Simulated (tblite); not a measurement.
**AlN2H4Cl (SMILES [NH2][Al]([NH2])[Cl]) at GFN2-xTB**

Aim: the energy change on altering one bond length of AlN2H4Cl at GFN2-xTB, from 2 runs. 

Program for the calculation: tblite 0.8.0.

16 further runs of the same task are left out: 16 set aside as unsound or not needed.

### 1 The structure to begin with

The species is AlN2H4Cl (8 atoms), meant as a singlet with charge 0. SMILES: `[NH2][Al]([NH2])[Cl]`. Geometry: optimised at GFN2-xTB.

Bond lengths: N1–Al2 1.777 Å, Al2–N3 1.777 Å, Al2–Cl4 2.028 Å, N1–H5 1.011 Å, N1–H6 1.009 Å, N3–H7 1.009 Å, N3–H8 1.011 Å. Angles: N1–Al2–N3 120.8°, N1–Al2–Cl4 119.7°, N3–Al2–Cl4 119.6°, Al2–N1–H5 125.8°, Al2–N1–H6 125.0°, Al2–N3–H7 125.1°, Al2–N3–H8 125.8°, H5–N1–H6 109.2°, H7–N3–H8 109.1°.

### 2 Vibrational wavenumbers at GFN2-xTB

Input file input.xyz:

```xyz
8

N     -0.522589     1.481439    -0.161746
Al    -0.256295    -0.256978    -0.414594
N      0.826894    -1.175384     0.653248
Cl    -1.199439    -1.205225    -1.938813
H     -1.119563     2.076097    -0.720141
H     -0.097513     2.031386     0.569266
H      1.335760    -0.789073     1.433815
H      1.032725    -2.162253     0.578974
```

Input file job.py:

```python
import json
import numpy as np
from tblite.interface import Calculator
from tblite.interface import symbols_to_numbers
from ase.data import atomic_masses

symbols = list(map(str, np.loadtxt("input.xyz", skiprows=2, usecols=0, dtype=str, ndmin=1)))
numbers = np.array(symbols_to_numbers(symbols))
positions = np.loadtxt("input.xyz", skiprows=2, usecols=(1, 2, 3), ndmin=2) / 0.529177210903

calc = Calculator("GFN2-xTB", numbers, positions, charge=0, uhf=0)
calc.set("verbosity", 0)
calc.set("accuracy", 0.01)
res = calc.singlepoint()
h = 0.005  # bohr
n = positions.size
H, D = np.zeros((n, n)), np.zeros((n, 3))
for a in range(n):
    g, d = [], []
    for sign in (1, -1):
        x = positions.ravel().copy()
        x[a] += sign * h
        calc.update(x.reshape(-1, 3))
        y = calc.singlepoint()
        g.append(y.get('gradient').ravel())
        d.append(y.get('dipole'))
    H[a], D[a] = (g[0] - g[1]) / (2 * h), (d[0] - d[1]) / (2 * h)
mass = np.repeat(atomic_masses[numbers], 3)
H = (H + H.T) / 2 / np.sqrt(np.outer(mass, mass))
# project out translations and rotations
com = positions - atomic_masses[numbers] @ positions / atomic_masses[numbers].sum()
T = [np.tile(v, len(numbers)) for v in np.eye(3)] + [np.cross(com, v).ravel() for v in np.eye(3)]
U, sv, _ = np.linalg.svd((np.array(T) * np.sqrt(mass)).T)
Q = U[:, (sv > 1e-3 * sv.max()).sum():]
w, V = np.linalg.eigh(Q.T @ H @ Q)
freq = np.sign(w) * np.sqrt(np.abs(w)) * 5140.487
inten = (((Q @ V).T / np.sqrt(mass)) @ D) ** 2
inten = inten.sum(axis=1) * 974.88
print(f"E = {res.get('energy'):.8f} Eh, max gradient {np.abs(res.get('gradient')).max():.2e} Eh/bohr")
print("mode   frequency/cm^-1   IR/(km/mol)")
for i, (v, s) in enumerate(zip(freq, inten), 1):
    print(f"{i:4d} {v:14.2f} {s:14.3f}")
zpe = freq[freq > 0].sum() / 2 / 219474.63
print(f"imaginary modes: {(freq < -10).sum()}, zero-point energy {zpe:.6f} Eh = {zpe * 627.5095:.4f} kcal/mol")
out = {k: np.asarray(res.get(k)).tolist() for k in ("energy", "gradient", "charges", "dipole", "orbital-energies", "orbital-occupations")}
out.update(symbols=symbols, positions=(positions * 0.529177210903).tolist(), frequencies=freq.tolist(), intensities=inten.tolist(), zpe=zpe)
json.dump(out, open("results.json", "w"))
```

Command:

```console
$ python job.py
```

What it wrote:

```text
E = -13.60837780 Eh, max gradient 2.76e-05 Eh/bohr
mode   frequency/cm^-1   IR/(km/mol)
   1         140.44          2.729
   2         150.71          1.086
   3         244.35          0.000
   4         253.10         17.389
   5         274.47          1.107
   6         326.22          0.010
   7         376.97        324.064
   8         462.80         36.257
   9         477.59          6.284
  10         555.01        191.532
  11         767.82        224.852
  12         856.95        132.598
  13        1466.88         54.129
  14        1479.60         17.112
  15        3427.25          2.479
  16        3432.70          1.672
  17        3462.84          0.450
  18        3469.64          7.437
imaginary modes: 0, zero-point energy 0.049266 Eh = 30.9150 kcal/mol
```

Wall time 0.43 s (1 thread of Intel Xeon at 2.70GHz, shared host).

### 3 The distorted shape: energy and gradient at GFN2-xTB

Input file geom.xyz:

```xyz
8

N     -0.225233     1.181488     0.120912
Al     0.038057    -0.557192    -0.134038
N      1.123117    -1.474912     0.932382
Cl    -0.906473    -1.499032    -1.661318
H     -1.115860     2.074500    -0.720980
H      0.200337     1.731938     0.851602
H      1.628137    -1.079702     1.711622
H      1.336037    -2.460782     0.864252
```

Input file calc.py:

```python
"""GFN2-xTB energy and gradient with ASE"""
import json
import numpy as np
from ase.io import read
from tblite.ase import TBLite
from ase.units import kJ, mol as mol_
from ase.units import Debye

mol = read("geom.xyz")
start = mol.get_positions()

mol.calc = TBLite(method="GFN2-xTB", accuracy=0.1, spin_polarization=1.0, verbosity=0)
print(f"E: {mol.get_potential_energy() / (kJ / mol_):.6f} kJ/mol")
print(f"Dipole: {np.linalg.norm(mol.get_dipole_moment()) / Debye:.4f} D")
for a, q in zip(mol, mol.get_charges()):
    print(f"{a.symbol}{a.index + 1} {q:+.4f}")
print("Forces (eV/angstrom):")
for a, F in zip(mol, mol.get_forces()):
    print(f"{a.symbol:<2} {F[0]:11.6f} {F[1]:11.6f} {F[2]:11.6f}")
json.dump(dict(energy=mol.get_potential_energy(), forces=mol.get_forces().tolist(), dipole=mol.get_dipole_moment().tolist(), charges=mol.get_charges().tolist(),
               symbols=mol.get_chemical_symbols(), start=start.tolist(), final=mol.positions.tolist()), open("results.json", "w"))
```

Command:

```console
$ python calc.py
```

What it wrote:

```text
E: -35545.208082 kJ/mol
Dipole: 2.6007 D
N1 -0.3312
Al2 +0.2800
N3 -0.3840
Cl4 -0.1887
H5 +0.1160
H6 +0.1626
H7 +0.1640
H8 +0.1814
Forces (eV/angstrom):
N    -2.266438    2.012984   -2.227266
Al   -0.246468    0.363492   -0.206415
N     0.045822   -0.034899    0.049926
Cl    0.022563   -0.050398    0.015432
H     2.694202   -2.606975    2.579785
H    -0.253618    0.343433   -0.209277
H     0.005919   -0.004523    0.006334
H    -0.001981   -0.023113   -0.008519
```

Run time: 0.73 s. Hardware: 1 thread of Intel Xeon at 2.70GHz, shared host.

### 4 What came out

At GFN2-xTB:

| quantity | value |
| --- | --- |
| first shape: total energy | -13.60838 Eh |
| first shape: dipole moment | 2.44 D |
| first shape: HOMO energy | -10.30 eV |
| first shape: LUMO energy | -6.07 eV |
| first shape: HOMO–LUMO gap | 4.23 eV |
| first shape: largest force on an atom | 0.002 eV/Å |
| first shape: lowest harmonic wavenumber | 140 cm⁻¹ |
| first shape: highest harmonic wavenumber | 3470 cm⁻¹ |
| first shape: zero-point energy | 129.3 kJ/mol |
| distorted shape: total energy | -13.53845 Eh |
| distorted shape: dipole moment | 2.60 D |
| distorted shape: largest force on an atom | 4.551 eV/Å |
| energy change with the N1–H5 bond stretched from 1.011 to 1.516 Å | 1.903 eV |

What this shows: With the N1–H5 bond stretched from 1.011 to 1.516 Å the energy rises by 1.90 eV (44 kcal/mol). All 18 modes (first shape) are real, so the shape is a minimum at this level. Mulliken charges (first shape) run from -0.40 on N3 to +0.30 on Al2.
